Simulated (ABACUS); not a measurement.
# RaF2 (Fm-3m) in ABACUS: convergence with pw diag thr

Aim: find how far pw diag thr must go before the results for RaF2 settle, at PBE. This setting moves, with any that are tied to it; all else stays.

Everything below comes from runs of ABACUS 3.10.1. Logs are shortened: lines on timing, memory, paths and dates and some standing lists are left out, and cuts for length are marked.

**1. The structure**

It takes space group Fm-3m (No. 225, cubic). The conventional cell has a = 6.368 Å, b = 6.368 Å, c = 6.368 Å, α = 90.00°, β = 90.00°, γ = 90.00°. Ra (site symmetry m-3m) has 8 F at 2.76 Å as nearest neighbours. F (site symmetry -43m) is surrounded by 4 Ra at 2.76 Å.

**2. With pw diag thr 0.1 Ry**

File INPUT:

```
INPUT_PARAMETERS
suffix              RaF2
calculation         scf
basis_type          pw
pseudo_dir          ./
symmetry            1
dft_functional      pbe
ecutwfc             98
pseudo_rcut         10
nspin               1
nbands              21
ks_solver           dav
smearing_method     mp
smearing_sigma      0.00734986
scf_thr             1e-08
scf_nmax            100
mixing_type         broyden
mixing_beta         0.7
cal_force           1
cal_stress          1
pw_diag_thr         0.1
kpar                4
```

File STRU:

```
ATOMIC_SPECIES
Ra 226.0254 Ra.upf
F 18.9984 F.upf

LATTICE_CONSTANT
1.8897261246

LATTICE_VECTORS
0.0000000000 3.1840000000 3.1840000000
3.1840000000 0.0000000000 3.1840000000
3.1840000000 3.1840000000 0.0000000000

ATOMIC_POSITIONS
Direct

Ra
0.0
1
0.0000000000 0.0000000000 0.0000000000 1 1 1

F
0.0
2
0.7500000000 0.7500000000 0.7500000000 1 1 1
0.2500000000 0.2500000000 0.2500000000 1 1 1
```

File KPT:

```
K_POINTS
0
Gamma
6 6 6 0 0 0
```

Potentials or basis: unnamed-code NC PBE, unnamed-code NC actinides, plane waves.

The run is started by

```console
$ OMP_NUM_THREADS=1 mpirun -np 4 abacus > log
```

Run time: 32 s. Hardware: 4 MPI ranks of Intel Xeon Platinum 8375C at 2.90GHz (Ice Lake), shared host; peak memory 0.6 GiB.

What came out:

| Item | Value |
| --- | --- |
| Free energy | -5227.7138 eV |
| Pressure | 1.8 GPa |
| Band gap on the k mesh | 6.08 eV, indirect (least direct gap 6.23 eV) |

**3. With pw diag thr 0.01 Ry**

INPUT: that of step 2 with these lines changed.

```diff
@@ -20,3 +20,3 @@
 cal_stress          1
-pw_diag_thr         0.1
+pw_diag_thr         0.01
 kpar                4
```

STRU is that of step 2.

KPT is that of step 2.

Potentials or basis: unnamed-code NC PBE, unnamed-code NC actinides, plane waves.

The run is started by

```console
$ OMP_NUM_THREADS=1 mpirun -np 4 abacus > log
```

Wall time 33 s (4 MPI ranks of Intel Xeon Platinum 8375C at 2.90GHz (Ice Lake), shared host); peak memory 0.6 GiB.

Results:

```yaml
Free_energy: -5227.7138 eV
Pressure: 1.8 GPa
Band_gap_on_the_k_mesh: 6.08 eV, indirect (least direct gap 6.23 eV)
```

**4. With pw diag thr 0.001 Ry**

INPUT: that of step 3 with these lines changed.

```diff
@@ -20,3 +20,3 @@
 cal_stress          1
-pw_diag_thr         0.01
+pw_diag_thr         0.001
 kpar                4
```

STRU is that of step 3.

KPT is that of step 3.

The run is started by

```console
$ OMP_NUM_THREADS=1 mpirun -np 4 abacus > log
```

Run time: 32 s. Hardware: 4 MPI ranks of Intel Xeon Platinum 8375C at 2.90GHz (Ice Lake), shared host; peak memory 0.6 GiB.

Results (log left out):

* Free energy: -5227.7138 eV
* Pressure: 1.8 GPa
* Band gap on the k mesh: 6.08 eV, indirect (least direct gap 6.23 eV)

**5. With pw diag thr 0.0001 Ry**

INPUT: that of step 4 with these lines changed.

```diff
@@ -20,3 +20,3 @@
 cal_stress          1
-pw_diag_thr         0.001
+pw_diag_thr         0.0001
 kpar                4
```

STRU is that of step 4.

KPT is that of step 4.

The run is started by

```console
$ OMP_NUM_THREADS=1 mpirun -np 4 abacus > log
```

Wall time 33 s (4 MPI ranks of Intel Xeon Platinum 8375C at 2.90GHz (Ice Lake), shared host); peak memory 0.6 GiB.

Results (log left out):

* Free energy: -5227.7138 eV
* Pressure: 1.8 GPa
* Band gap on the k mesh: 6.08 eV, indirect (least direct gap 6.23 eV)

**6. With pw diag thr 1e-06 Ry**

INPUT: that of step 5 with these lines changed.

```diff
@@ -20,3 +20,3 @@
 cal_stress          1
-pw_diag_thr         0.0001
+pw_diag_thr         1e-06
 kpar                4
```

STRU is that of step 5.

KPT is that of step 5.

Potentials or basis: unnamed-code NC PBE, unnamed-code NC actinides, plane waves.

The run is started by

```console
$ OMP_NUM_THREADS=1 mpirun -np 4 abacus > log
```

running log:

```text
[... set-up lines left out ...]
 PW ALGORITHM --------------- ION=   1  ELEC=   1--------------------------------

 Density error is 0.47054515672
                          Error Threshold = 1e-06
----------------------------------------------------------
     Energy           Rydberg                 eV
----------------------------------------------------------
 E_KohnSham     -384.0409746189      -5225.1455202899
 E_Harris       -378.7098444391      -5152.6117730656
 E_Fermi        0.6350187898         8.6398738784
----------------------------------------------------------
[... 75 lines left out ...]
 Density error is 6.85294773048e-09
                          Error Threshold = 1.91612232815e-09
----------------------------------------------------------
     Energy           Rydberg                 eV
----------------------------------------------------------
 E_KohnSham     -384.2297394145      -5227.7137970920
 E_KS(sigma->0) -384.2297394145      -5227.7137970920
 E_Harris       -384.2306112861      -5227.7256595139
 E_band         -42.9476770417       -584.3331236303
 E_one_elec     -188.0697817896      -2558.8206539549
 E_Hartree      101.7649254202       1384.5828422603
 E_xc           -61.9940091503       -843.4717663087
 E_Ewald        -235.9308738948      -3210.0042190886
 E_entropy(-TS) 0.0000000000         0.0000000000
 E_descf        0.0000000000         0.0000000000
 E_exx          0.0000000000         0.0000000000
 E_Fermi        0.6631243900         9.0222701871
----------------------------------------------------------

 charge density convergence is achieved
 final etot is -5227.7137971 eV
 EFERMI = 9.0222701871 eV

 STATE ENERGY(eV) AND OCCUPATIONS    NSPIN == 1
 1/4 kpoint (Cartesian) = 0.0000 0.0000 0.0000 (7119 pws)
       1       -53.5094     0.00925926
       2       -53.5094     0.00925926
       3       -53.5082     0.00925926
       4       -53.5082     0.00925926
       5       -53.5082     0.00925926
       6       -19.6559     0.00925926
[... 13 lines left out ...]
      20        14.9390   -2.13872e-88
      21        17.0487   -2.90135e-88

 2/4 kpoint (Cartesian) = 0.026173 0.026173 0.026173 (7165 pws)
       1       -53.5094      0.0740741
       2       -53.5094      0.0740741
       3       -53.5081      0.0740741
       4       -53.5081      0.0740741
       5       -53.5081      0.0740741
       6       -19.6300      0.0740741
[... 13 lines left out ...]
      20        14.8405   -1.68251e-87
      21        16.6333   -2.20094e-87

 3/4 kpoint (Cartesian) = 0.052345 0.052345 0.052345 (7150 pws)
       1       -53.5094      0.0740741
       2       -53.5094      0.0740741
       3       -53.5081      0.0740741
       4       -53.5081      0.0740741
       5       -53.5081      0.0740741
       6       -19.5770      0.0740741
[... 13 lines left out ...]
      20        14.7427   -1.65424e-87
      21        15.5061   -1.87499e-87

 4/4 kpoint (Cartesian) = 0.078518 0.078518 0.078518 (7144 pws)
       1       -53.5094      0.0370370
       2       -53.5094      0.0370370
       3       -53.5081      0.0370370
       4       -53.5081      0.0370370
       5       -53.5081      0.0370370
       6       -19.5500      0.0370370
[... 13 lines left out ...]
      20        14.7294   -8.25187e-88
      21        14.7294   -8.25187e-88

------------------------------------------------------------------------------------------
 TOTAL-FORCE (eV/Angstrom)
------------------------------------------------------------------------------------------
                       Ra1         0.0000000000         0.0000000000         0.0000000000
                        F1         0.0000000000         0.0000000000         0.0000000000
                        F2         0.0000000000         0.0000000000         0.0000000000
------------------------------------------------------------------------------------------

----------------------------------------------------------------
 TOTAL-STRESS (KBAR)
----------------------------------------------------------------
        18.2137107611         0.0000000000        -0.0000000000
         0.0000000000        18.2137107611        -0.0000000000
         0.0000000000        -0.0000000000        18.2137107611
----------------------------------------------------------------
 TOTAL-PRESSURE: 18.213711 KBAR

 --------------------------------------------
 !FINAL_ETOT_IS -5227.7137970919611689 eV
 --------------------------------------------
```

It took 37 s on 4 MPI ranks of Intel Xeon Platinum 8375C at 2.90GHz (Ice Lake), shared host; peak memory 0.6 GiB.

What came out:

```
Free energy            : -5227.7138 eV
Pressure               : 1.8 GPa
Band gap on the k mesh : 6.08 eV, indirect (least direct gap 6.23 eV)
```

**7. Summary**

```tsv
pw diag thr	energy less the tightest run, at zero smearing (meV/atom)	SCF cycles	CPU time (s)
0.1 Ry	0.00	8	130
0.01 Ry	0.00	9	130
0.001 Ry	0.00	8	130
0.0001 Ry	0.00	9	130
1e-06 Ry	0.00	8	150
```

Against the tightest run, the energy stays within 1 meV/atom from 0.1 Ry on. The tightest run that finished is the yardstick and may itself not be fully converged.

Caveats: spin-orbit coupling is left out, which moves the levels of the heavy elements.
